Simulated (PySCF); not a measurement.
**C₃H₈BFO: core binding energies at several levels of theory**

How much do the core binding energies of C₃H₈BFO (`CC(C)OBF`) depend on the level of theory, and what does each level cost?

Computed with PySCF 2.14.0, with density-fitted response routines of our own, on a single molecule in the gas phase. Atoms count from 0, in the outputs and in this text.

### 1 The starting structure

14 atoms, charge 0, multiplicity 1; geometry from: GFN2-xTB. The atoms were then displaced at random by about 0.01 Å, so the start is not that level's minimum.

Bonds of the start (Å): C0–C1 1.49, C1–C2 1.52, C1–O3 1.47, O3–B4 1.28, B4–F5 1.34, C0–H6 1.09, C0–H7 1.12, C0–H8 1.06, C1–H9 1.11, C2–H10 1.11, C2–H11 1.07, C2–H12 1.08, B4–H13 1.15.

### 2 Optimising the geometry at PBE0-D3(BJ)/def2-SVP

The job: settings as JSON, then the geometry in Å.

```
{"job": {"xc": "PBE0", "basis": "def2-SVP", "d3": "d3bj", "grid": 1, "shake": 0.01, "kind": "geom"}, "charge": 0, "multiplicity": 1}
C     -1.364070     0.729900    -0.332320
C     -0.273330     0.105700     0.474550
C     -0.339080    -1.415510     0.391470
O      1.011820     0.568860    -0.056160
B      2.086930     0.686330     0.629490
F      2.126390     0.417410     1.946490
H     -2.342140     0.443820     0.049520
H     -1.295690     1.843880    -0.286370
H     -1.303870     0.461030    -1.358610
H     -0.345660     0.418900     1.537270
H      0.472930    -1.845770     1.006040
H     -1.266450    -1.771150     0.784170
H     -0.226680    -1.726920    -0.640460
H      3.051750     1.068440     0.127190
```

Launch:

```sh
OMP_NUM_THREADS=1 python probes_run.py task.json out
```

This one command runs all jobs of the session in turn.

Output:

```text
step   0  E = -318.56573356  max force = 0.068306
step   1  E = -318.57314497  max force = 0.015656
step   2  E = -318.57354690  max force = 0.010464
step   3  E = -318.57361506  max force = 0.007410
step   4  E = -318.57392109  max force = 0.001376
step   5  E = -318.57392884  max force = 0.001522
step   6  E = -318.57394475  max force = 0.000504
step   7  E = -318.57394592  max force = 0.001798
step   8  E = -318.57394404  max force = 0.001536
step   9  E = -318.57394927  max force = 0.000261
optimisation converged
```

Run time: 58 s. Hardware: 1 thread of Arm Neoverse V1, shared host; peak memory 0.49 GiB.

Step by step:

```csv
step,energy from step 0 (eV),largest force component (eV/Å)
0,0.0000,3.5124
1,-0.2017,0.8051
2,-0.2126,0.5381
3,-0.2145,0.3810
4,-0.2228,0.0708
5,-0.2230,0.0783
6,-0.2234,0.0259
7,-0.2235,0.0925
8,-0.2234,0.0790
9,-0.2236,0.0134
```

Distances of close pairs at the start and the end, largest changes first:

```csv
bond,before (Å),after (Å),change (Å)
O3–B4,1.281,1.337,+0.057
B4–H13,1.153,1.205,+0.052
C0–H8,1.063,1.101,+0.038
C1–O3,1.466,1.430,-0.036
C2–H11,1.068,1.100,+0.032
C0–C1,1.493,1.515,+0.021
C0–H7,1.117,1.100,-0.017
C2–H12,1.084,1.101,+0.017
```

The final coordinates are the input of the step that follows.

```csv
at the end point,value
point group (found at 0.08 Å tolerance),C1
"rotational constants (GHz, main isotopes)","6.061, 2.246, 1.984"
dipole moment (D),1.72
```

### 3 X-ray photoelectron lines: SCAN, X2C

The job: settings as JSON, then the geometry in Å.

```
{"job": {"kind": "xps"}, "charge": 0, "multiplicity": 1}
C     -2.085459     0.427598    -0.581317
C     -1.083835    -0.395277     0.202261
C     -1.328306    -1.888003     0.098115
O      0.216841    -0.105049    -0.315240
B      1.295823     0.061818     0.457224
F      1.206499    -0.041123     1.783857
H     -3.102707     0.267342    -0.194933
H     -1.850337     1.499203    -0.506829
H     -2.067142     0.144766    -1.644830
H     -1.115139    -0.098864     1.264503
H     -0.583169    -2.447390     0.682869
H     -2.326905    -2.144331     0.481735
H     -1.262950    -2.214622    -0.951056
H      2.360458     0.312616    -0.047976
```

Method: delta-SCF UKS SCAN, pcX-2 on the ionised atom, pcseg-1 elsewhere, spin-free X2C.

Output:

```text
ground state, core basis on atom 0 (C), 155 functions
  cycle   1  E = -319.06420161  |g| = 7.40e-01
  cycle   2  E = -318.87408521  |g| = 1.24e+00
  cycle   3  E = -319.16600009  |g| = 1.88e-01
  cycle   4  E = -319.17283720  |g| = 5.49e-02
  cycle   5  E = -319.17328144  |g| = 2.40e-02
  cycle   6  E = -319.17337948  |g| = 5.60e-03
  cycle   7  E = -319.17338675  |g| = 1.39e-03
  cycle   8  E = -319.17338760  |g| = 4.64e-04
  E(ground) = -319.18020104 Eh
hole in C 1s of atom 0
  cycle   1  E = -307.92954715  |g| = 1.50e+00
  cycle   2  E = -307.40705038  |g| = 1.72e+00
  cycle   3  E = -308.44842971  |g| = 3.08e-01
  cycle   4  E = -308.47876158  |g| = 1.29e-01
  cycle   5  E = -308.48398273  |g| = 5.59e-02
  cycle   6  E = -308.48498975  |g| = 1.68e-02
  cycle   7  E = -308.48508256  |g| = 8.13e-03
  cycle   8  E = -308.48510736  |g| = 2.96e-03
  cycle   9  E = -308.48511015  |g| = 1.02e-03
  cycle  10  E = -308.48511099  |g| = 5.33e-04
  cycle  11  E = -308.48511192  |g| = 1.13e-04
  E(ion) = -308.49097725 Eh   <S^2> = 0.7675   hole on atom = 1.000   binding energy = 290.869 eV
ground state, core basis on atom 1 (C), 155 functions
  cycle   1  E = -319.17715980  |g| = 5.89e-02
  cycle   2  E = -319.17713019  |g| = 2.24e-02
  cycle   3  E = -319.17715487  |g| = 2.05e-02
  cycle   4  E = -319.17725526  |g| = 4.55e-03
  cycle   5  E = -319.17725888  |g| = 8.31e-04
  cycle   6  E = -319.17725784  |g| = 1.14e-04
  E(ground) = -319.18352777 Eh
hole in C 1s of atom 1
  cycle   1  E = -307.86597769  |g| = 1.51e+00
  cycle   2  E = -306.18660291  |g| = 2.40e+00
  cycle   3  E = -308.33396815  |g| = 4.67e-01
  cycle   4  E = -308.38309649  |g| = 3.55e-01
  cycle   5  E = -308.42365091  |g| = 1.17e-01
  cycle   6  E = -308.42852117  |g| = 2.20e-02
  cycle   7  E = -308.42871071  |g| = 1.02e-02
  cycle   8  E = -308.42875229  |g| = 4.99e-03
  cycle   9  E = -308.42876761  |g| = 1.94e-03
  cycle  10  E = -308.42876981  |g| = 1.08e-03
  cycle  11  E = -308.42877264  |g| = 2.45e-04
  E(ion) = -308.43433015 Eh   <S^2> = 0.7742   hole on atom = 1.000   binding energy = 292.501 eV
ground state, core basis on atom 3 (O), 155 functions
  cycle   1  E = -319.20390065  |g| = 1.01e-01
  cycle   2  E = -319.20267192  |g| = 9.61e-02
  cycle   3  E = -319.20367530  |g| = 6.03e-02
  cycle   4  E = -319.20428856  |g| = 7.18e-03
  cycle   5  E = -319.20429854  |g| = 1.23e-03
  cycle   6  E = -319.20429886  |g| = 3.07e-04
  E(ground) = -319.20873845 Eh
hole in O 1s of atom 3
  cycle   1  E = -298.58048825  |g| = 2.23e+00
  cycle   2  E = -297.98906658  |g| = 2.29e+00
  cycle   3  E = -299.30914876  |g| = 5.34e-01
  cycle   4  E = -299.34828105  |g| = 4.06e-01
  cycle   5  E = -299.40090644  |g| = 7.85e-02
  cycle   6  E = -299.40279299  |g| = 2.57e-02
  cycle   7  E = -299.40308491  |g| = 5.47e-03
  cycle   8  E = -299.40309746  |g| = 1.63e-03
  cycle   9  E = -299.40309959  |g| = 5.64e-04
  cycle  10  E = -299.40309909  |g| = 2.87e-04
  E(ion) = -299.40752094 Eh   <S^2> = 0.7620   hole on atom = 1.000   binding energy = 538.819 eV
ground state, core basis on atom 4 (B), 155 functions
  cycle   1  E = -319.17152119  |g| = 1.01e-01
  cycle   2  E = -319.16785246  |g| = 1.67e-01
  cycle   3  E = -319.17294913  |g| = 2.00e-02
  cycle   4  E = -319.17299897  |g| = 1.32e-02
  cycle   5  E = -319.17302816  |g| = 2.50e-03
  cycle   6  E = -319.17302995  |g| = 2.56e-04
  E(ground) = -319.18139585 Eh
hole in B 1s of atom 4
  cycle   1  E = -311.50796651  |g| = 1.16e+00
  cycle   2  E = -309.77531738  |g| = 1.87e+00
  cycle   3  E = -311.73011141  |g| = 5.28e-01
  cycle   4  E = -311.86959602  |g| = 1.94e-01
  cycle   5  E = -311.88679391  |g| = 8.51e-02
  cycle   6  E = -311.88885728  |g| = 5.19e-02
  cycle   7  E = -311.88975369  |g| = 2.45e-02
  cycle   8  E = -311.88999483  |g| = 1.26e-02
  cycle   9  E = -311.89008820  |g| = 4.42e-03
  cycle  10  E = -311.89011271  |g| = 3.18e-03
  cycle  11  E = -311.89012278  |g| = 1.06e-03
  cycle  12  E = -311.89012294  |g| = 2.06e-04
  E(ion) = -311.89920814 Eh   <S^2> = 0.8033   hole on atom = 1.000   binding energy = 198.158 eV
ground state, core basis on atom 5 (F), 155 functions
  cycle   1  E = -319.21733332  |g| = 1.24e-01
  cycle   2  E = -319.21648705  |g| = 9.51e-02
  cycle   3  E = -319.21701625  |g| = 6.95e-02
  cycle   4  E = -319.21765610  |g| = 1.06e-02
  cycle   5  E = -319.21767738  |g| = 9.54e-04
  cycle   6  E = -319.21767795  |g| = 1.69e-04
  E(ground) = -319.22730041 Eh
hole in F 1s of atom 5
  cycle   1  E = -292.86434608  |g| = 2.58e+00
  cycle   2  E = -292.78825500  |g| = 2.13e+00
  cycle   3  E = -293.62493576  |g| = 5.64e-01
  cycle   4  E = -293.60025126  |g| = 6.01e-01
  cycle   5  E = -293.74358587  |g| = 3.88e-02
  cycle   6  E = -293.74416944  |g| = 1.31e-02
  cycle   7  E = -293.74424718  |g| = 4.86e-03
  cycle   8  E = -293.74425810  |g| = 1.56e-03
  cycle   9  E = -293.74426022  |g| = 4.17e-04
  E(ion) = -293.76117292 Eh   <S^2> = 0.7565   hole on atom = 1.000   binding energy = 692.969 eV
```

Wall time 42 s (1 thread of Arm Neoverse V1, shared host); peak memory 0.58 GiB.

Binding energies by hole, beside the orbital energy of the ground state; the difference holds orbital relaxation and, for a density functional, its self-interaction error:

```csv
hole,stands for,environment,ΔSCF (eV),−ε (eV),⟨S²⟩
C1s on C0,"C0, C2",methyl carbon,290.87,273.6,0.768
C1s on C1,C1,sp3 CH bonded to O,292.50,275.4,0.774
O1s on O3,O3,"oxygen bonded to C, B",538.82,517.2,0.762
B1s on B4,B4,"boron bonded to F, O, H",198.16,181.7,0.803
F1s on F5,F5,fluorine bonded to B,692.97,666.7,0.756
```

Each hole run stands for the others of its class of like atoms.

### 4 X-ray photoelectron lines: B3LYP, X2C

The job, as its differences from that of step 3:

```diff
@@ -1,2 +1,2 @@
-{"job": {"kind": "xps"}, "charge": 0, "multiplicity": 1}
+{"job": {"kind": "xps", "xc": "B3LYP"}, "charge": 0, "multiplicity": 1}
 C     -2.085459     0.427598    -0.581317
```

With the program's defaults for keys left out, this is: delta-SCF UKS B3LYP, pcX-2 on the ionised atom, pcseg-1 elsewhere, spin-free X2C.

Output:

```text
ground state, core basis on atom 0 (C), 155 functions
  cycle   1  E = -319.21258701  |g| = 7.23e-01
  cycle   2  E = -319.07664216  |g| = 1.12e+00
  cycle   3  E = -319.31007185  |g| = 1.34e-01
  cycle   4  E = -319.31323398  |g| = 4.53e-02
  cycle   5  E = -319.31356429  |g| = 1.38e-02
  cycle   6  E = -319.31359847  |g| = 3.24e-03
  cycle   7  E = -319.31359928  |g| = 4.26e-04
  E(ground) = -319.31371829 Eh
hole in C 1s of atom 0
  cycle   1  E = -308.07282108  |g| = 1.51e+00
  cycle   2  E = -307.66968331  |g| = 1.65e+00
  cycle   3  E = -308.59556301  |g| = 2.51e-01
  cycle   4  E = -308.61769104  |g| = 8.62e-02
  cycle   5  E = -308.62018547  |g| = 3.12e-02
  cycle   6  E = -308.62052934  |g| = 7.56e-03
  cycle   7  E = -308.62055340  |g| = 2.52e-03
  cycle   8  E = -308.62055726  |g| = 1.18e-03
  cycle   9  E = -308.62055809  |g| = 5.43e-04
  cycle  10  E = -308.62055895  |g| = 1.56e-04
  E(ion) = -308.62066814 Eh   <S^2> = 0.7596   hole on atom = 1.000   binding energy = 290.973 eV
ground state, core basis on atom 1 (C), 155 functions
  cycle   1  E = -319.31626123  |g| = 4.42e-02
  cycle   2  E = -319.31622039  |g| = 2.33e-02
  cycle   3  E = -319.31629026  |g| = 1.50e-02
  cycle   4  E = -319.31634250  |g| = 1.26e-03
  cycle   5  E = -319.31634284  |g| = 4.09e-04
  E(ground) = -319.31642728 Eh
hole in C 1s of atom 1
  cycle   1  E = -308.00850365  |g| = 1.52e+00
  cycle   2  E = -306.90612118  |g| = 2.14e+00
  cycle   3  E = -308.51844422  |g| = 3.28e-01
  cycle   4  E = -308.55975953  |g| = 1.14e-01
  cycle   5  E = -308.56304297  |g| = 6.84e-02
  cycle   6  E = -308.56462944  |g| = 9.20e-03
  cycle   7  E = -308.56466878  |g| = 2.49e-03
  cycle   8  E = -308.56467260  |g| = 1.76e-03
  cycle   9  E = -308.56467450  |g| = 5.14e-04
  cycle  10  E = -308.56467495  |g| = 1.73e-04
  E(ion) = -308.56480171 Eh   <S^2> = 0.7614   hole on atom = 1.000   binding energy = 292.567 eV
ground state, core basis on atom 3 (O), 155 functions
  cycle   1  E = -319.34255204  |g| = 6.87e-02
  cycle   2  E = -319.34227804  |g| = 5.02e-02
  cycle   3  E = -319.34248057  |g| = 3.64e-02
  cycle   4  E = -319.34269502  |g| = 3.54e-03
  cycle   5  E = -319.34269866  |g| = 5.09e-04
  cycle   6  E = -319.34269903  |g| = 1.11e-04
  E(ground) = -319.34289404 Eh
hole in O 1s of atom 3
  cycle   1  E = -298.73291754  |g| = 2.24e+00
  cycle   2  E = -298.30493724  |g| = 2.22e+00
  cycle   3  E = -299.50123956  |g| = 3.95e-01
  cycle   4  E = -299.52741757  |g| = 2.62e-01
  cycle   5  E = -299.54968943  |g| = 4.42e-02
  cycle   6  E = -299.55027272  |g| = 1.22e-02
  cycle   7  E = -299.55033702  |g| = 2.36e-03
  cycle   8  E = -299.55033926  |g| = 5.69e-04
  cycle   9  E = -299.55033977  |g| = 1.64e-04
  E(ion) = -299.55048652 Eh   <S^2> = 0.7570   hole on atom = 1.000   binding energy = 538.579 eV
ground state, core basis on atom 4 (B), 155 functions
  cycle   1  E = -319.31477320  |g| = 5.86e-02
  cycle   2  E = -319.31401443  |g| = 8.19e-02
  cycle   3  E = -319.31519262  |g| = 1.18e-02
  cycle   4  E = -319.31521376  |g| = 5.78e-03
  cycle   5  E = -319.31521786  |g| = 1.02e-03
  cycle   6  E = -319.31521888  |g| = 8.01e-05
  E(ground) = -319.31559464 Eh
hole in B 1s of atom 4
  cycle   1  E = -311.63296947  |g| = 1.16e+00
  cycle   2  E = -310.23379568  |g| = 1.78e+00
  cycle   3  E = -311.88419662  |g| = 4.86e-01
  cycle   4  E = -312.00249490  |g| = 1.70e-01
  cycle   5  E = -312.01631325  |g| = 6.56e-02
  cycle   6  E = -312.01735430  |g| = 5.24e-02
  cycle   7  E = -312.01833731  |g| = 8.53e-03
  cycle   8  E = -312.01837272  |g| = 6.11e-03
  cycle   9  E = -312.01839909  |g| = 1.81e-03
  cycle  10  E = -312.01841026  |g| = 1.17e-03
  cycle  11  E = -312.01841360  |g| = 4.78e-04
  E(ion) = -312.01873169 Eh   <S^2> = 0.7691   hole on atom = 1.000   binding energy = 198.558 eV
ground state, core basis on atom 5 (F), 155 functions
  cycle   1  E = -319.36430285  |g| = 8.44e-02
  cycle   2  E = -319.36409329  |g| = 5.19e-02
  cycle   3  E = -319.36422200  |g| = 4.19e-02
  cycle   4  E = -319.36447710  |g| = 5.09e-03
  cycle   5  E = -319.36448262  |g| = 1.27e-03
  cycle   6  E = -319.36448328  |g| = 9.01e-05
  E(ground) = -319.36455219 Eh
hole in F 1s of atom 5
  cycle   1  E = -293.02017931  |g| = 2.60e+00
  cycle   2  E = -293.06323198  |g| = 2.08e+00
  cycle   3  E = -293.84863943  |g| = 4.22e-01
  cycle   4  E = -293.82822128  |g| = 4.57e-01
  cycle   5  E = -293.90831067  |g| = 1.89e-02
  cycle   6  E = -293.90844296  |g| = 6.45e-03
  cycle   7  E = -293.90846404  |g| = 1.69e-03
  cycle   8  E = -293.90846526  |g| = 5.37e-04
  cycle   9  E = -293.90846598  |g| = 1.03e-04
  E(ion) = -293.90861050 Eh   <S^2> = 0.7543   hole on atom = 1.000   binding energy = 692.691 eV
```

Wall time 44 s (1 thread of Arm Neoverse V1, shared host); peak memory 0.62 GiB.

Binding energies by hole, beside the orbital energy of the ground state; the difference holds orbital relaxation and, for a density functional, its self-interaction error:

```csv
hole,stands for,environment,ΔSCF (eV),−ε (eV),⟨S²⟩
C1s on C0,"C0, C2",methyl carbon,290.97,277.0,0.760
C1s on C1,C1,sp3 CH bonded to O,292.57,278.8,0.761
O1s on O3,O3,"oxygen bonded to C, B",538.58,521.4,0.757
B1s on B4,B4,"boron bonded to F, O, H",198.56,185.3,0.769
F1s on F5,F5,fluorine bonded to B,692.69,672.2,0.754
```

Each hole run stands for the others of its class of like atoms.

### 5 Core-electron binding energies: PBE0, X2C

The job, as its differences from that of step 4:

```diff
@@ -1,2 +1,2 @@
-{"job": {"kind": "xps", "xc": "B3LYP"}, "charge": 0, "multiplicity": 1}
+{"job": {"kind": "xps", "xc": "PBE0"}, "charge": 0, "multiplicity": 1}
 C     -2.085459     0.427598    -0.581317
```

With the program's defaults for keys left out, this is: delta-SCF UKS PBE0, pcX-2 on the ionised atom, pcseg-1 elsewhere, spin-free X2C.

Output:

```text
ground state, core basis on atom 0 (C), 155 functions
  cycle   1  E = -318.85685045  |g| = 6.50e-01
  cycle   2  E = -318.77994793  |g| = 9.27e-01
  cycle   3  E = -318.93685571  |g| = 1.01e-01
  cycle   4  E = -318.93861481  |g| = 3.85e-02
  cycle   5  E = -318.93886768  |g| = 1.05e-02
  cycle   6  E = -318.93888576  |g| = 2.45e-03
  cycle   7  E = -318.93888716  |g| = 2.72e-04
  E(ground) = -318.93902598 Eh
hole in C 1s of atom 0
  cycle   1  E = -307.72032644  |g| = 1.51e+00
  cycle   2  E = -307.44198902  |g| = 1.53e+00
  cycle   3  E = -308.24444332  |g| = 2.38e-01
  cycle   4  E = -308.26511769  |g| = 7.26e-02
  cycle   5  E = -308.26690570  |g| = 2.66e-02
  cycle   6  E = -308.26716478  |g| = 6.34e-03
  cycle   7  E = -308.26718357  |g| = 2.45e-03
  cycle   8  E = -308.26718759  |g| = 1.15e-03
  cycle   9  E = -308.26718891  |g| = 5.21e-04
  cycle  10  E = -308.26719002  |g| = 1.45e-04
  E(ion) = -308.26730364 Eh   <S^2> = 0.7626   hole on atom = 1.000   binding energy = 290.392 eV
ground state, core basis on atom 1 (C), 155 functions
  cycle   1  E = -318.94268573  |g| = 5.99e-02
  cycle   2  E = -318.94266619  |g| = 2.13e-02
  cycle   3  E = -318.94269598  |g| = 1.78e-02
  cycle   4  E = -318.94276756  |g| = 1.39e-03
  cycle   5  E = -318.94276830  |g| = 3.42e-04
  E(ground) = -318.94288141 Eh
hole in C 1s of atom 1
  cycle   1  E = -307.65559487  |g| = 1.52e+00
  cycle   2  E = -306.81439246  |g| = 1.97e+00
  cycle   3  E = -308.16797492  |g| = 3.14e-01
  cycle   4  E = -308.20774803  |g| = 7.39e-02
  cycle   5  E = -308.20945790  |g| = 3.72e-02
  cycle   6  E = -308.20989609  |g| = 8.56e-03
  cycle   7  E = -308.20992940  |g| = 2.68e-03
  cycle   8  E = -308.20993438  |g| = 1.89e-03
  cycle   9  E = -308.20993721  |g| = 5.13e-04
  cycle  10  E = -308.20993731  |g| = 1.16e-04
  E(ion) = -308.21007108 Eh   <S^2> = 0.7653   hole on atom = 1.000   binding energy = 292.055 eV
ground state, core basis on atom 3 (O), 155 functions
  cycle   1  E = -318.96868668  |g| = 9.18e-02
  cycle   2  E = -318.96849428  |g| = 4.53e-02
  cycle   3  E = -318.96851320  |g| = 4.47e-02
  cycle   4  E = -318.96884071  |g| = 3.80e-03
  cycle   5  E = -318.96884365  |g| = 4.45e-04
  E(ground) = -318.96904012 Eh
hole in O 1s of atom 3
  cycle   1  E = -298.37333667  |g| = 2.24e+00
  cycle   2  E = -298.07256220  |g| = 2.11e+00
  cycle   3  E = -299.15165710  |g| = 3.65e-01
  cycle   4  E = -299.17747481  |g| = 2.19e-01
  cycle   5  E = -299.19311812  |g| = 3.77e-02
  cycle   6  E = -299.19354749  |g| = 9.44e-03
  cycle   7  E = -299.19358597  |g| = 2.13e-03
  cycle   8  E = -299.19358898  |g| = 6.21e-04
  cycle   9  E = -299.19358896  |g| = 1.79e-04
  E(ion) = -299.19369918 Eh   <S^2> = 0.7583   hole on atom = 1.000   binding energy = 538.114 eV
ground state, core basis on atom 4 (B), 155 functions
  cycle   1  E = -318.93966767  |g| = 7.09e-02
  cycle   2  E = -318.93886215  |g| = 8.69e-02
  cycle   3  E = -318.94017822  |g| = 1.55e-02
  cycle   4  E = -318.94021683  |g| = 5.66e-03
  cycle   5  E = -318.94022220  |g| = 7.28e-04
  cycle   6  E = -318.94022213  |g| = 6.56e-05
  E(ground) = -318.94054585 Eh
hole in B 1s of atom 4
  cycle   1  E = -311.28497757  |g| = 1.17e+00
  cycle   2  E = -310.18650052  |g| = 1.65e+00
  cycle   3  E = -311.55149631  |g| = 4.57e-01
  cycle   4  E = -311.65562009  |g| = 1.63e-01
  cycle   5  E = -311.66697072  |g| = 7.78e-02
  cycle   6  E = -311.66861441  |g| = 5.26e-02
  cycle   7  E = -311.66965716  |g| = 7.48e-03
  cycle   8  E = -311.66971959  |g| = 5.29e-03
  cycle   9  E = -311.66976083  |g| = 2.61e-03
  cycle  10  E = -311.66979043  |g| = 1.34e-03
  cycle  11  E = -311.66979410  |g| = 5.57e-04
  cycle  12  E = -311.66979502  |g| = 6.71e-05
  E(ion) = -311.67007918 Eh   <S^2> = 0.7830   hole on atom = 1.000   binding energy = 197.839 eV
ground state, core basis on atom 5 (F), 155 functions
  cycle   1  E = -318.98995484  |g| = 1.11e-01
  cycle   2  E = -318.98981805  |g| = 4.45e-02
  cycle   3  E = -318.98975718  |g| = 4.85e-02
  cycle   4  E = -318.99010561  |g| = 3.93e-03
  cycle   5  E = -318.99010728  |g| = 9.36e-04
  cycle   6  E = -318.99010818  |g| = 8.91e-05
  E(ground) = -318.99025437 Eh
hole in F 1s of atom 5
  cycle   1  E = -292.66506202  |g| = 2.60e+00
  cycle   2  E = -292.80664054  |g| = 1.97e+00
  cycle   3  E = -293.51210909  |g| = 3.67e-01
  cycle   4  E = -293.50201279  |g| = 3.77e-01
  cycle   5  E = -293.55666091  |g| = 1.55e-02
  cycle   6  E = -293.55674920  |g| = 4.87e-03
  cycle   7  E = -293.55676115  |g| = 1.31e-03
  cycle   8  E = -293.55676182  |g| = 4.98e-04
  E(ion) = -293.55700708 Eh   <S^2> = 0.7549   hole on atom = 1.000   binding energy = 692.074 eV
```

Run time: 44 s. Hardware: 1 thread of Arm Neoverse V1, shared host; peak memory 0.61 GiB.

Binding energies by hole, beside the orbital energy of the ground state; the difference holds orbital relaxation and, for a density functional, its self-interaction error:

```csv
hole,stands for,environment,ΔSCF (eV),−ε (eV),⟨S²⟩
C1s on C0,"C0, C2",methyl carbon,290.39,278.3,0.763
C1s on C1,C1,sp3 CH bonded to O,292.05,280.2,0.765
O1s on O3,O3,"oxygen bonded to C, B",538.11,523.6,0.758
B1s on B4,B4,"boron bonded to F, O, H",197.84,186.2,0.783
F1s on F5,F5,fluorine bonded to B,692.07,674.6,0.755
```

Each hole run stands for the others of its class of like atoms.

[end of part 1 of 3]
